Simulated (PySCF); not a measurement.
# C12H8FeS4− (quartet): open-shell or spin-flip excitations

What do calculations give for the open-shell or spin-flip excitations of C12H8FeS4− (quartet) (`c1ccc2c(c1)[S][Fe-]1([S]2)[S]c2ccccc2[S]1`)?

Programs: PySCF 2.14.0, with routines of our own; each step states its level. All values are computed. Atoms count from 0.

## 1. The starting structure

25 atoms, charge -1, multiplicity 4; geometry from: GFN2-xTB.

## 2. Open-shell or spin-flip excitations: unrestricted TDA B3LYP/def2-SVP Fe:def2-TZVP in dimethylsulfoxide

The job: settings as JSON, then the geometry in Å.

```
{"job": {"kind": "uabs", "xc": "B3LYP", "basis": {"default": "def2-SVP", "Fe": "def2-TZVP"}, "nstates": 15, "tda": true, "pol": false, "solvent": "dimethylsulfoxide"}, "charge": -1, "multiplicity": 4}
Fe     0.001510    -0.003120     0.005730
S      2.190690     0.006010    -0.002500
C      2.679620     1.683320    -0.007560
C      4.020650     2.050970    -0.012570
C      4.373730     3.386500    -0.015900
C      3.391270     4.369080    -0.014470
C      2.055790     4.015890    -0.009380
C      1.688140     2.674860    -0.006010
S      0.011120     2.186740     0.000220
H      4.772070     1.275210    -0.013770
H      5.418640     3.666150    -0.020100
H      3.671150     5.413950    -0.017690
H      1.278980     4.766320    -0.008580
S     -2.187190    -0.007160     0.003310
C     -2.677410    -1.683300     0.007900
C     -4.019060    -2.048880     0.005260
C     -4.374430    -3.383560     0.007780
C     -3.393700    -4.367980     0.013050
C     -2.057640    -4.017220     0.016140
C     -1.687450    -2.676690     0.013630
S     -0.009280    -2.192090     0.013650
H     -4.768760    -1.271440     0.001550
H     -5.419940    -3.661430     0.005520
H     -3.675500    -5.412280     0.015080
H     -1.283000    -4.769870     0.019710
```

Level: unrestricted TDA B3LYP/def2-SVP Fe:def2-TZVP, vertical, IEF-PCM dimethylsulfoxide (non-equilibrium linear response), core orbitals frozen in the response.

Command:

```
$ OMP_NUM_THREADS=4 python excited_run.py task.json out
```

This one command runs all jobs of the session in turn.

Log:

```text
coarse grid: 114656 points
cycle   1  E = -3302.4873877717  dE =  1.725e+01  |g| = 4.726e+00  |ddm| = 5.618e+00
cycle   2  E = -3128.5816099037  dE =  1.739e+02  |g| = 2.079e+01  |ddm| = 2.490e+01
cycle   3  E = -3207.2210359344  dE = -7.864e+01  |g| = 1.764e+01  |ddm| = 1.641e+01
cycle   4  E = -3233.0218018322  dE = -2.580e+01  |g| = 1.624e+01  |ddm| = 4.022e+00
cycle   5  E = -3254.2637746465  dE = -2.124e+01  |g| = 1.440e+01  |ddm| = 3.489e+00
cycle   6  E = -3272.0039695696  dE = -1.774e+01  |g| = 1.229e+01  |ddm| = 3.396e+00
cycle   7  E = -3282.7415789387  dE = -1.074e+01  |g| = 1.069e+01  |ddm| = 2.579e+00
cycle   8  E = -3286.1976507987  dE = -3.456e+00  |g| = 9.777e+00  |ddm| = 3.700e+00
cycle   9  E = -3295.2356163147  dE = -9.038e+00  |g| = 8.666e+00  |ddm| = 4.573e+00
cycle  10  E = -3146.0916073503  dE =  1.491e+02  |g| = 9.546e+00  |ddm| = 4.141e+01
cycle  11  E = -3180.2032152231  dE = -3.411e+01  |g| = 1.550e+01  |ddm| = 4.841e+01
...
cycle  36  E = -3318.1374319985  dE = -9.708e-05  |g| = 2.858e-03  |ddm| = 2.188e-02
cycle  37  E = -3318.1374823904  dE = -5.039e-05  |g| = 2.454e-03  |ddm| = 1.490e-02
cycle  38  E = -3318.1375415009  dE = -5.911e-05  |g| = 2.610e-03  |ddm| = 2.299e-02
cycle  39  E = -3318.1375727228  dE = -3.122e-05  |g| = 1.618e-03  |ddm| = 1.692e-02
cycle  40  E = -3318.1375941203  dE = -2.140e-05  |g| = 6.604e-04  |ddm| = 2.123e-02
cycle  41  E = -3318.1375966712  dE = -2.551e-06  |g| = 3.348e-04  |ddm| = 7.111e-03
cycle  42  E = -3318.1375970385  dE = -3.673e-07  |g| = 1.213e-04  |ddm| = 2.359e-03
cycle  43  E = -3318.1375971093  dE = -7.082e-08  |g| = 1.171e-04  |ddm| = 1.404e-03
cycle  44  E = -3318.1375971186  dE = -9.309e-09  |g| = 3.126e-05  |ddm| = 3.053e-04
cycle  45  E = -3318.1375971193  dE = -6.194e-10  |g| = 1.956e-05  |ddm| = 8.034e-05
converged SCF energy = -3318.1375971193

<S^2> of the reference = 3.8163 (exact 3.7500)

Excitations
state   eV       nm        f      <S^2>   main configurations
  1   0.6492   1909.8   0.00000   3.818   H-3b->L+1b 0.94  MC
  2   0.9232   1343.0   0.00000   3.818   H-3b->L+2b 0.91  MC
  3   1.1276   1099.5   0.00000   3.812   H-3b->Lb 0.95  MC
  4   1.4946    829.5   0.00000   3.844   H-2b->L+1b 0.95  LMCT
  5   2.0330    609.9   0.00000   4.041   Ha->La 0.96  LMCT
  6   2.1352    580.7   0.00000   3.873   H-2b->L+2b 0.93  LMCT
  7   2.1780    569.3   0.00424   3.878   Hb->L+1b 0.99  LMCT
  8   2.2905    541.3   0.12220   3.850   Hb->Lb 0.94  LMCT
  9   2.2937    540.5   0.00011   3.875   H-1b->L+1b 0.95  LMCT
 10   2.3029    538.4   0.00024   3.831   H-2b->Lb 0.82  LMCT
 11   2.3997    516.7   0.02395   3.843   H-1b->Lb 0.94  LMCT
 12   2.6306    471.3   0.00004   3.945   Hb->L+2b 0.96  LMCT
 13   2.7932    443.9   0.00000   3.842   H-5b->Lb 0.98  LMCT
 14   2.8158    440.3   0.00086   3.868   H-4b->L+1b 0.81, H-5b->L+1b 0.13  LMCT
 15   2.8168    440.2   0.00483   3.874   H-5b->L+1b 0.83, H-4b->L+1b 0.13  LMCT
```

Wall time 15 min (4 threads of Arm Neoverse N1, shared host); peak memory 2.6 GiB.

Key values:

| quantity | value |
| --- | --- |
| ⟨S²⟩ | 3.816 |

Löwdin spin populations:

Fe0 2.69; S1 0.06; C2 0.00; C3 0.01; C4 0.01; C5 0.01; C6 0.01; C7 0.00; S8 0.06; H9 0.00; H10 0.00; H11 0.00; H12 0.00; S13 0.06; C14 0.00; C15 0.01; C16 0.01; C17 0.01; C18 0.01; C19 0.00; S20 0.06; H21 0.00; H22 0.00; H23 0.00; H24 0.00

## 3. Open-shell or spin-flip excitations: unrestricted TDDFT TPSS/def2-SVP Fe:def2-TZVP in methanol

The job, as its differences from that of step 2:

```diff
@@ -1,2 +1,2 @@
-{"job": {"kind": "uabs", "xc": "B3LYP", "basis": {"default": "def2-SVP", "Fe": "def2-TZVP"}, "nstates": 15, "tda": true, "pol": false, "solvent": "dimethylsulfoxide"}, "charge": -1, "multiplicity": 4}
+{"job": {"kind": "uabs", "xc": "TPSS", "basis": {"default": "def2-SVP", "Fe": "def2-TZVP"}, "nstates": 6, "tda": false, "solvent": "methanol", "scf": {"aux": "def2-universal-jkfit", "fallback": true}}, "charge": -1, "multiplicity": 4}
 Fe     0.001510    -0.003120     0.005730
```

With the program's defaults for keys left out, this is: unrestricted TDDFT TPSS/def2-SVP Fe:def2-TZVP, vertical, IEF-PCM methanol (non-equilibrium linear response), core orbitals frozen in the response.

Log (excerpt; [...] marks lines left out):

```text
final grid: 237712 points
cycle   1  E = -3302.2027452038  dE =  1.730e+01  |g| = 4.810e+00  |ddm| = 5.557e+00
cycle   2  E = -3096.0220157792  dE =  2.062e+02  |g| = 2.225e+01  |ddm| = 3.444e+01
cycle   3  E = -3192.3573164091  dE = -9.634e+01  |g| = 1.819e+01  |ddm| = 2.615e+01
cycle   4  E = -3220.1252315749  dE = -2.777e+01  |g| = 1.698e+01  |ddm| = 5.961e+00
cycle   5  E = -3239.6405495444  dE = -1.952e+01  |g| = 1.563e+01  |ddm| = 3.291e+00
cycle   6  E = -3260.0272562975  dE = -2.039e+01  |g| = 1.370e+01  |ddm| = 3.779e+00
cycle   7  E = -3274.9111936362  dE = -1.488e+01  |g| = 1.179e+01  |ddm| = 3.421e+00
cycle   8  E = -3284.4262211053  dE = -9.515e+00  |g| = 1.034e+01  |ddm| = 3.602e+00
cycle   9  E = -3285.6320328645  dE = -1.206e+00  |g| = 9.764e+00  |ddm| = 3.661e+00
cycle  10  E = -3101.2429749278  dE =  1.844e+02  |g| = 1.122e+01  |ddm| = 2.939e+01
[... 48 cycles left out ...]
cycle  59  E = -3318.3199469268  dE = -3.133e-05  |g| = 2.848e-03  |ddm| = 1.493e-02
cycle  60  E = -3318.3199534919  dE = -6.565e-06  |g| = 2.859e-03  |ddm| = 9.866e-03
cycle  61  E = -3318.3199586702  dE = -5.178e-06  |g| = 1.724e-03  |ddm| = 7.366e-03
cycle  62  E = -3318.3199603113  dE = -1.641e-06  |g| = 5.051e-04  |ddm| = 4.006e-03
cycle  63  E = -3318.3199604136  dE = -1.023e-07  |g| = 5.188e-04  |ddm| = 1.318e-03
cycle  64  E = -3318.3199605409  dE = -1.274e-07  |g| = 1.549e-04  |ddm| = 9.174e-04
cycle  65  E = -3318.3199605508  dE = -9.903e-09  |g| = 1.320e-04  |ddm| = 4.427e-04
cycle  66  E = -3318.3199605568  dE = -5.955e-09  |g| = 1.020e-04  |ddm| = 2.323e-04
cycle  67  E = -3318.3199605602  dE = -3.357e-09  |g| = 4.694e-05  |ddm| = 1.430e-04
cycle  68  E = -3318.3199605610  dE = -8.595e-10  |g| = 2.003e-05  |ddm| = 7.172e-05
converged SCF energy = -3318.3199605610

Static polarisability (au): isotropic 427.686, principal 135.125 343.515 804.417

<S^2> of the reference = 3.7927 (exact 3.7500)

Excitations
state   eV       nm        f      <S^2>   main configurations
  1   0.9347   1326.5   0.00000   3.794   Hb->Lb 0.97  MC
  2   1.0668   1162.2   0.00000   3.800   Hb->L+2b 0.98  MC
  3   1.2968    956.1   0.00000   3.792   Hb->L+1b 0.83, H-3b->Lb 0.16  MC
  4   1.3910    891.3   0.00000   3.801   H-3b->Lb 0.83, Hb->L+1b 0.16  LMCT
  5   1.5101    821.0   0.00129   3.810   H-1b->Lb 1.00  LMCT
  6   1.6146    767.9   0.00000   3.808   H-2b->Lb 1.00  LMCT
```

Wall time 23 min (4 threads of Arm Neoverse N1, shared host); peak memory 2.6 GiB.

Key values:

| quantity | value |
| --- | --- |
| ⟨S²⟩ | 3.793 |

## 4. Outcome

| quantity | value |
| --- | --- |
| lowest and brightest state of nearly pure spin, of 15 (step 2, unrestricted TDA B3LYP/def2-SVP Fe:def2-TZVP in dimethylsulfoxide) | 0.65 eV; 2.29 eV, f = 0.122 |
| lowest and brightest state of nearly pure spin, of 6 (step 3, unrestricted TDDFT TPSS/def2-SVP Fe:def2-TZVP in methanol) | 0.93 eV; 1.51 eV, f = 0.001 |

What this shows: States whose ⟨S²⟩ lies well above the reference's are mixtures of spin states, an artefact of the unrestricted response, and are left out of the summary. The lowest state of nearly pure spin runs from 0.65 to 0.93 eV over the runs. The geometry comes from tight binding, which is rough for metal atoms, and these values hang on it.
